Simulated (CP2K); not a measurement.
**C2H5NSSi (SMILES C1=N[SiH2]SC1): PM3**

What is the vertical singlet–triplet gap of C2H5NSSi at PM3? 

Program for the calculation: CP2K 2026.2.

2 further runs of the same task are left out: 2 set aside as unsound or not needed.

### Step 1. The structure to begin with

C2H5NSSi: 10 atoms, total charge 0, spin state singlet. As SMILES, `C1=N[SiH2]SC1`. Geometry: relaxed at GFN2-xTB. This is one conformer, not always the lowest.

Bond lengths: C1–N2 1.254 Å, N2–Si3 1.735 Å, Si3–S4 2.163 Å, C1–C5 1.493 Å, S4–C5 1.822 Å, C1–H6 1.087 Å, Si3–H7 1.451 Å, Si3–H8 1.451 Å, C5–H9 1.091 Å, C5–H10 1.092 Å. Some angles: C1–N2–Si3 117.0°, N2–C1–C5 123.9°, N2–Si3–S4 96.0°, Si3–S4–C5 92.5°, C1–C5–S4 110.6°, N2–C1–H6 119.8°, C5–C1–H6 116.3°, N2–Si3–H7 110.4°, N2–Si3–H8 110.6°, S4–Si3–H7 110.7°.

### Step 2. Energy and gradient at PM3

job.inp reads:

```
&GLOBAL
    PROJECT_NAME job
    RUN_TYPE ENERGY_FORCE
    PRINT_LEVEL MEDIUM
&END GLOBAL
&FORCE_EVAL
    METHOD QUICKSTEP
    &DFT
        &QS
            METHOD PM3
            EPS_DEFAULT 1.0E-10
            &SE
                &COULOMB
                    CUTOFF [angstrom] 50
                    RC_RANGE [angstrom] 0
                &END COULOMB
                &EXCHANGE
                    CUTOFF [angstrom] 50
                    RC_RANGE [angstrom] 0
                &END EXCHANGE
            &END SE
        &END QS
        ! isolated system
        &POISSON
            PERIODIC NONE
            POISSON_SOLVER ANALYTIC
        &END POISSON
        &SCF
            SCF_GUESS ATOMIC
            EPS_SCF 1.0E-07
            MAX_SCF 150
            ADDED_MOS 8
            &DIAGONALIZATION
                ALGORITHM STANDARD
            &END DIAGONALIZATION
            &MIXING
                METHOD DIRECT_P_MIXING
                ALPHA 0.4
            &END MIXING
        &END SCF
        &PRINT
            &MOMENTS
                PERIODIC F
                REFERENCE COM
                MAX_MOMENT 1
            &END MOMENTS
            &MO ON
                ENERGIES T
                OCCUPATION_NUMBERS T
                NDIGITS 6
                &EACH
                    QS_SCF 0
                &END EACH
                ADD_LAST NUMERIC
            &END MO
            &HIRSHFELD OFF
            &END HIRSHFELD
        &END PRINT
    &END DFT
    ! atoms, cell and kinds
    &SUBSYS
        &CELL
            ABC 18.7 20.6 18.9
            PERIODIC NONE
        &END CELL
        &COORD
            C     -0.526700     0.713540     0.748700
            N     -0.387070    -0.460770     1.167190
            Si     0.393870    -1.587740     0.103820
            S      0.720930    -0.184940    -1.509970
            C     -0.065680     1.179020    -0.592410
            H     -1.008860     1.457460     1.378070
            H      1.657260    -2.025150     0.668200
            H     -0.529210    -2.631910    -0.301160
            H      0.656010     1.990940    -0.486390
            H     -0.910560     1.549540    -1.176050
        &END COORD
        &TOPOLOGY
            &CENTER_COORDINATES
            &END CENTER_COORDINATES
        &END TOPOLOGY
    &END SUBSYS
    ! extra output
    &PRINT
        &FORCES ON
        &END FORCES
    &END PRINT
&END FORCE_EVAL
```

Command:

```sh
$ OMP_NUM_THREADS=1 cp2k.psmp -i job.inp -o job.out
```

The program printed (excerpt; [...] marks lines left out):

```text
CP2K| version string:                                       CP2K version 2026.2
[...]
 GLOBAL| Method name                                                        CP2K
[...]
 GLOBAL| Run type                                                   ENERGY_FORCE
[...]
                             - Atoms:                                         10
[...]
                             - Spherical basis functions:                     25
[...]
 Number of electrons:                                                         28
[...]
     1 P_Mix/Diag. 0.40E+00    0.0     0.76919650       -20.6067846799 -2.06E+01
[...]
    18 DIIS/Diag.  0.44E-07    0.0     0.00000009       -27.0102602019 -1.31E-12
  *** SCF run converged in    18 steps ***
  Core-core repulsion energy [eV]:                           1812.04692260608590
  Core Hamiltonian energy [eV]:                             -1117.75195243643179
  Two-electron integral energy [eV]:                        -2858.56305717584019
  Electronic energy [eV]:                                   -2547.03348102435211
  Total energy [eV]:                                         -734.98655841826576
  Atomic reference energy [eV]:                               735.27968684332541
  Heat of formation [kcal/mol]:                                 6.75970260254693
[...]
 SE_DIPOLE| Moment [Debye]          0.66294286      -0.63122055      -1.08284759
 SE_DIPOLE| Derivative [a.u.]       0.00000000       0.00000000       0.00000000
 ENERGY| Total FORCE_EVAL ( QS ) energy [hartree]            -27.010260201859602
 FORCES| Atomic forces [hartree/bohr]
 FORCES|   Atom     x               y               z               |f|
 FORCES|      1 -9.65831930E-03  4.15679071E-02 -4.17329421E-03   4.28787875E-02
 FORCES|      2 -9.42923060E-03 -2.08671156E-02  3.43071557E-02   4.12471555E-02
 FORCES|      3  6.27417653E-03 -1.45940125E-02 -4.97971209E-03   1.66477634E-02
 FORCES|      4  9.35721831E-03  1.13976444E-02 -2.81788188E-02   3.18042397E-02
 FORCES|      5  4.75565761E-03 -1.34910399E-02 -2.70974607E-03   1.45590920E-02
 FORCES|      6 -4.09621697E-03  4.82000316E-03  6.28372138E-03   8.91608537E-03
 FORCES|      7  8.43829148E-03 -9.03096490E-03  3.99155317E-03   1.29882865E-02
 FORCES|      8 -3.68924762E-03 -1.22873809E-02 -1.30951815E-03   1.28959341E-02
 FORCES|      9  4.69236164E-03  7.80157098E-03  8.76729496E-04   9.14611513E-03
 FORCES|     10 -6.64469107E-03  4.68338818E-03 -4.10807038E-03   9.10836355E-03
 FORCES| Sum    -2.22044605E-16  8.88178420E-16  1.03389519E-15
 FORCES| Total atomic force                                       1.38097936E-15
[...]
```

Wall time 0.28 s (1 thread of Arm Neoverse V1, shared host).

### Step 3. The triplet, same level

calc.inp reads:

```
&FORCE_EVAL
 METHOD QS
 &DFT
  MULTIPLICITY 3
  UKS T
  &QS
   METHOD PM3
   EPS_DEFAULT 1.0E-10
   &SE
    &COULOMB
     CUTOFF [angstrom] 50
     RC_RANGE [angstrom] 0
    &END COULOMB
    &EXCHANGE
     CUTOFF [angstrom] 50
     RC_RANGE [angstrom] 0
    &END EXCHANGE
   &END SE
  &END QS
  &POISSON
   PERIODIC NONE
   POISSON_SOLVER ANALYTIC
  &END POISSON
  ! self-consistent field
  &SCF
   SCF_GUESS ATOMIC
   EPS_SCF 1.0E-07
   MAX_SCF 80
   ADDED_MOS 8
   &DIAGONALIZATION
    ALGORITHM STANDARD
   &END DIAGONALIZATION
   &MIXING
    METHOD DIRECT_P_MIXING
    ALPHA 0.4
   &END MIXING
  &END SCF
  ! extra output
  &PRINT
   &MOMENTS
    PERIODIC F
    REFERENCE COM
    MAX_MOMENT 1
   &END MOMENTS
   &MO ON
    ENERGIES T
    OCCUPATION_NUMBERS T
    NDIGITS 6
    &EACH
     QS_SCF 0
    &END EACH
    ADD_LAST NUMERIC
   &END MO
   &HIRSHFELD OFF
   &END HIRSHFELD
  &END PRINT
 &END DFT
 ! structure
 &SUBSYS
  &CELL
   ABC 18.7 20.6 18.9
   PERIODIC NONE
  &END CELL
  &COORD
   C     -0.526700     0.713540     0.748700
   N     -0.387070    -0.460770     1.167190
   Si     0.393870    -1.587740     0.103820
   S      0.720930    -0.184940    -1.509970
   C     -0.065680     1.179020    -0.592410
   H     -1.008860     1.457460     1.378070
   H      1.657260    -2.025150     0.668200
   H     -0.529210    -2.631910    -0.301160
   H      0.656010     1.990940    -0.486390
   H     -0.910560     1.549540    -1.176050
  &END COORD
  &TOPOLOGY
   &CENTER_COORDINATES
   &END CENTER_COORDINATES
  &END TOPOLOGY
 &END SUBSYS
 &PRINT
  &FORCES ON
  &END FORCES
 &END PRINT
&END FORCE_EVAL
&GLOBAL
 PROJECT calc
 RUN_TYPE ENERGY_FORCE
 PRINT_LEVEL MEDIUM
&END GLOBAL
```

Command:

```sh
$ OMP_NUM_THREADS=1 cp2k.psmp calc.inp > calc.out
```

The program printed (excerpt; [...] marks lines left out):

```text
CP2K| version string:                                       CP2K version 2026.2
[...]
 GLOBAL| Method name                                                        CP2K
[...]
 GLOBAL| Run type                                                   ENERGY_FORCE
[...]
                             - Atoms:                                         10
[...]
                             - Spherical basis functions:                     25
[...]
 Number of electrons:                                                         15
[...]
     1 P_Mix/Diag. 0.40E+00    0.0     0.38569486       -20.6067846799 -2.06E+01
[...]
    36 DIIS/Diag.  0.91E-07    0.0     0.00000007       -26.9663971679 -1.21E-13
  *** SCF run converged in    36 steps ***
  Core-core repulsion energy [eV]:                           1812.04692260608590
  Core Hamiltonian energy [eV]:                             -1106.98740683342180
  Two-electron integral energy [eV]:                        -2877.70500067273997
  Electronic energy [eV]:                                   -2545.83990716979179
  Total energy [eV]:                                         -733.79298456370566
  Atomic reference energy [eV]:                               735.27968684332541
  Heat of formation [kcal/mol]:                                34.28417174729321
[...]
 SE_DIPOLE| Moment [Debye]          0.08635162      -2.53786669       1.40990481
 SE_DIPOLE| Derivative [a.u.]       0.00000000       0.00000000       0.00000000
 ENERGY| Total FORCE_EVAL ( QS ) energy [hartree]            -26.966397167886356
[...]
```

Run time: 0.35 s. Hardware: 1 thread of Arm Neoverse V1, shared host.

### Step 4. What came out

Level: PM3.

```
                                          quantity          value
                             singlet: total energy   -27.01026 Eh
                            singlet: dipole moment         1.42 D
                              singlet: HOMO energy       -8.85 eV
                              singlet: LUMO energy       -1.35 eV
                            singlet: HOMO–LUMO gap        7.50 eV
singlet: heat of formation at this unrelaxed shape   6.8 kcal/mol
                 singlet: largest force on an atom     2.205 eV/Å
                             triplet: total energy   -26.96640 Eh
                            triplet: dipole moment         2.90 D
       triplet: HOMO energy (highest over α and β)       -7.38 eV
        triplet: LUMO energy (lowest over α and β)       -2.40 eV
triplet: heat of formation at this unrelaxed shape  34.3 kcal/mol
                 triplet: largest force on an atom     2.261 eV/Å
  vertical energy of the triplet above the singlet       1.194 eV
```

**Reading.** At this shape the triplet lies 1.19 eV (115 kJ/mol) above the singlet. The largest force (singlet) is 2.20 eV/Å: the shape isn't a stationary point for this species at this level.
